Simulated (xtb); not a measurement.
# doublet C4H6Si+: GFN2-xTB (GBSA dmf)

Aim: a structure relaxation of doublet C4H6Si+. 

The calculation is run with xtb 6.7.1.

2 further runs of the same task are left out: 2 set aside as unsound or not needed.

### 1 The system as given

C4H6Si+ has 11 atoms, charge +1, and is taken as a doublet. SMILES of the parent species: `C#C/C=C\[SiH3]`. The shape is that of a GFN2-xTB optimisation. That shape belongs to the parent species and isn't relaxed for this state. The run starts from this shape.

Bond lengths: C1–C2 1.202 Å, C2–C3 1.408 Å, C3–C4 1.336 Å, C4–Si5 1.882 Å, C1–H6 1.049 Å, C3–H7 1.086 Å, C4–H8 1.083 Å, Si5–H9 1.464 Å, Si5–H10 1.464 Å, Si5–H11 1.466 Å. Some angles: C1–C2–C3 178.6°, C2–C3–C4 123.2°, C3–C4–Si5 124.1°, C2–C1–H6 179.2°, C2–C3–H7 114.8°, C4–C3–H7 122.0°, C3–C4–H8 117.4°, Si5–C4–H8 118.5°, C4–Si5–H9 109.9°, C4–Si5–H10 109.9°.

### 2 A structure relaxation at GFN2-xTB (GBSA dmf)

Contents of coord:

```
$coord
      0.779323053796      3.697853875190      2.821852432859  c
      1.034133724440      1.492826946671      2.340331319043  c
      1.369295549904     -1.097704111273      1.830653285970  c
      0.426171035626     -2.237681395953     -0.214332737055  c
     -1.484833405163     -0.581241961412     -2.714553783502  si
      0.539044377050      5.624769809949      3.222190912361  h
      2.468001216023     -2.116871204806      3.233056837577  h
      0.791001561246     -4.239997403084     -0.429931590614  h
     -3.781020721935      0.481388832987     -1.593322581978  h
      0.016478411807      1.439895717920     -3.863280500140  h
     -2.157594802791     -2.463220208927     -4.632644697259  h
$end
```

The run is started by

```
xtb coord -c 1 --uhf 1 -o tight --gbsa dmf --dipole > run.log
```

Log:

```text
* xtb version 6.7.1
[...]
      * Solvation model:               GBSA
        Solvent                        dmf
[...]
        Solvent mass                       7.3100E+01 g/mol
[...]
          :  # basis functions                  32          :
[...]
          :  # electrons                        25          :
[...]
          :  Hamiltonian                  GFN2-xTB          :
[...]
          :  net charge                          1          :
          :  unpaired electrons                  1          :
[...]
   *** convergence criteria satisfied after 17 iterations ***
[...]
   *** GEOMETRY OPTIMIZATION CONVERGED AFTER 31 ITERATIONS ***
[...]
   *** convergence criteria satisfied after 3 iterations ***
[...]
         ::                     SUMMARY                     ::
         :::::::::::::::::::::::::::::::::::::::::::::::::::::
         :: total energy             -12.827115210620 Eh    ::
         :: total w/o Gsasa/hb       -12.816622164226 Eh    ::
         :: gradient norm              0.000348593217 Eh/a0 ::
         :: HOMO-LUMO gap              3.122763711000 eV    ::
         ::.................................................::
         :: SCC energy               -13.105596227852 Eh    ::
         :: -> isotropic ES            0.101917898481 Eh    ::
         :: -> anisotropic ES         -0.018160251026 Eh    ::
         :: -> anisotropic XC          0.016768801612 Eh    ::
         :: -> dispersion             -0.005609882256 Eh    ::
         :: -> Gsolv                  -0.078119805841 Eh    ::
         ::    -> Gelec               -0.067626759448 Eh    ::
         ::    -> Gsasa               -0.009730445339 Eh    ::
         ::    -> Ghb                 -0.004119670145 Eh    ::
         ::    -> Gshift               0.003357069090 Eh    ::
[...]
        13        1.0000           -0.4390631             -11.9475 (HOMO)
        14                         -0.3243036              -8.8248 (LUMO)
[...]
     #   Z          covCN         q      C6AA      α(0)
     1   6 c        1.909    -0.044    32.287     9.177
     2   6 c        1.968     0.029    30.311     8.891
     3   6 c        2.895     0.020    27.570     8.609
     4   6 c        2.779    -0.090    30.240     9.007
     5  14 si       3.627     0.474    98.387    19.031
     6   1 h        0.928     0.175     1.233     1.736
     7   1 h        0.924     0.201     1.096     1.637
     8   1 h        0.925     0.162     1.314     1.792
     9   1 h        0.912     0.068     2.108     2.271
    10   1 h        0.920     0.004     2.989     2.704
    11   1 h        0.920     0.001     3.040     2.727
[...]
     #   Z sym  total        # sym  WBO       # sym  WBO       # sym  WBO
 ---------------------------------------------------------------------------
     1   6 c    3.915 --     2 c    2.671     6 h    0.945     4 c    0.156
     2   6 c    3.978 --     1 c    2.671     3 c    1.207
     3   6 c    3.965 --     4 c    1.791     2 c    1.207     7 h    0.835
     4   6 c    3.813 --     3 c    1.791     8 h    0.925     5 si   0.738
                             1 c    0.156
     5  14 si   3.449 --    10 h    0.903    11 h    0.900     9 h    0.775
                             4 c    0.738
     6   1 h    0.969 --     1 c    0.945
     7   1 h    0.955 --     3 c    0.835
     8   1 h    0.973 --     4 c    0.925
     9   1 h    0.982 --     5 si   0.775
    10   1 h    1.000 --     5 si   0.903
    11   1 h    0.999 --     5 si   0.900
[...]
molecular dipole:
                 x           y           z       tot (Debye)
 q only:       -0.295      -0.343      -0.400
   full:       -0.266      -0.340      -0.331       1.382
molecular quadrupole (traceless):
[...]
          | TOTAL ENERGY              -12.827115210620 Eh   |
          | GRADIENT NORM               0.000348593217 Eh/α |
          | HOMO-LUMO GAP               3.122763711000 eV   |
           -------------------------------------------------
[...]
```

Standard error:

```text
normal termination of xtb
```

Run time: 0.14 s. Hardware: 1 thread of AMD EPYC 9R45 (Zen 5), shared host.

The path in brief:

```
step  energy from the first frame kept (eV)
   0                                 0.0000
   2                                -0.0879
   4                                -0.1556
   6                                -0.2285
   8                                -0.2483
  10                                -0.2522
  12                                -0.2534
  14                                -0.2545
  16                                -0.2561
  18                                -0.2587
  20                                -0.2597
  22                                -0.2599
  24                                -0.2601
  26                                -0.2603
  28                                -0.2605
  30                                -0.2605
```

After the run. Bond lengths: C1–C2 1.209 Å, C2–C3 1.392 Å, C3–C4 1.333 Å, C4–Si5 1.948 Å, C1–H6 1.054 Å, C3–H7 1.096 Å, C4–H8 1.082 Å, Si5–H9 1.484 Å, Si5–H10 1.456 Å, Si5–H11 1.457 Å. Some angles: C1–C2–C3 178.3°, C2–C3–C4 129.0°, C3–C4–Si5 123.6°, C2–C1–H6 177.9°, C2–C3–H7 112.8°, C4–C3–H7 118.1°, C3–C4–H8 122.0°, Si5–C4–H8 114.4°, C4–Si5–H9 89.9°, C4–Si5–H10 110.0°.

### 3 Results

At GFN2-xTB (GBSA dmf):

| quantity | value |
| --- | --- |
| total energy at the end | -12.82712 Eh |
| HOMO energy (partly filled) | -11.95 eV |
| LUMO energy | -8.82 eV |
| dispersion energy | -14.73 kJ/mol |
| solvent term in the energy | -205.1 kJ/mol |
| mean polarisability (D4 model) | 67.6 bohr³ |

**Reading.** At the final geometry: Bond lengths: C1–C2 1.209 Å, C2–C3 1.392 Å, C3–C4 1.333 Å, C4–Si5 1.948 Å, C1–H6 1.054 Å, C3–H7 1.096 Å, C4–H8 1.082 Å, Si5–H9 1.484 Å, Si5–H10 1.456 Å, Si5–H11 1.457 Å. Some angles: C1–C2–C3 178.3°, C2–C3–C4 129.0°, C3–C4–Si5 123.6°, C2–C1–H6 177.9°, C2–C3–H7 112.8°, C4–C3–H7 118.1°, C3–C4–H8 122.0°, Si5–C4–H8 114.4°, C4–Si5–H9 89.9°, C4–Si5–H10 110.0°. The optimisation took 31 steps and changed the energy by -0.261 eV.
